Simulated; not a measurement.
**NiO2 under changes of volume**

One of the cells (15.832 Å³/atom); the others are scaled copies at fixed shape and fractional positions:

```
Ni O
1.0
     1.40213    0.80952    6.97429
    -1.40213    0.80952    6.97429
     0.00000   -1.61904    6.97429
Ni O
1 2
Cartesian
  0.0000 0.0000 0.0000
  0.0000 0.0000 7.9254
  0.0000 0.0000 12.9975
```

The cell comes from a database or a generator and needn't be the stable form of this composition.

```yaml
Program: an electronic-structure code
Functional: PBEsol
Potentials_or_basis: built-in PAW
Cutoff: "420 eV (not typed: the program's choice for these potentials)"
k_mesh: 11 × 11 × 11
Occupations: fermi-dirac, width 0.05 eV
Spin: collinear spin, ferromagnetic start
Starting_moments: "[1.0, 0.0, 0.0] μB"
```

```csv
volume (Å³/atom),energy over the lowest point (meV/atom),pressure (GPa),gap on the mesh (eV),largest force (eV/Å)
14.882,5.96,4.6,1.36,0.382
15.199,0.07,1.5,1.32,0.062
15.516,0.00,-1.3,1.29,0.232
15.832,?,?,?,?
16.149,14.88,-6.0,1.22,0.749
16.466,28.76,-8.0,1.19,0.977
16.782,46.35,-9.8,1.16,1.186
```

Question: What does the run at 15.832 Å³/atom give?

Answer: Energy over the lowest point 5.11 meV/atom; pressure -3.8 GPa; gap on the mesh 1.25 eV; largest force 0.502 eV/Å.

Worked out: A Birch-Murnaghan fit of order 3 (a polynomial in V^(-2/3)) to the other rows has its minimum at 15.36 Å³/atom with B0 = V·E''(V) = 134 GPa and B' = 4.5 at fixed shape and positions, which overstates the stiffness. It gives 5.11 meV/atom at 15.832 Å³/atom, against the run's 5.11, and -dE/dV = -3.8 GPa, against -3.8. A straight line through the other rows of the gap, of slope -1.66 eV per unit of ln V, gives 1.26 eV, against the run's 1.25.

Energies are extrapolated to zero smearing.

Caveats: odd divisions of the mesh miss points on the zone boundary, where band edges often lie, so the gap on the mesh can be too wide; the PAW data sets come from PBE, with cores solved anew for the run's functional, which leaves a small shift of forces and pressure; the starting moments weren't kept; forces of over 1 eV/Å show positions far from the minimum, so gaps and moduli don't describe the material at rest (some runs).

A mesh can miss the band edges.

Run times: 7 timed runs behind this (PBEsol single point; inputs of 3 atoms) needed 16 to 25 s of wall time each (median 21 s), on one thread of Intel Xeon at 2.3 GHz. Launch command: `dft run input.yaml --threads 1 --pin off --max-ram 3584MiB --backend cpu --events-out ev --progress --plain --runs-dir out`. The hosts were shared, so the times are rough. The program was a development build.
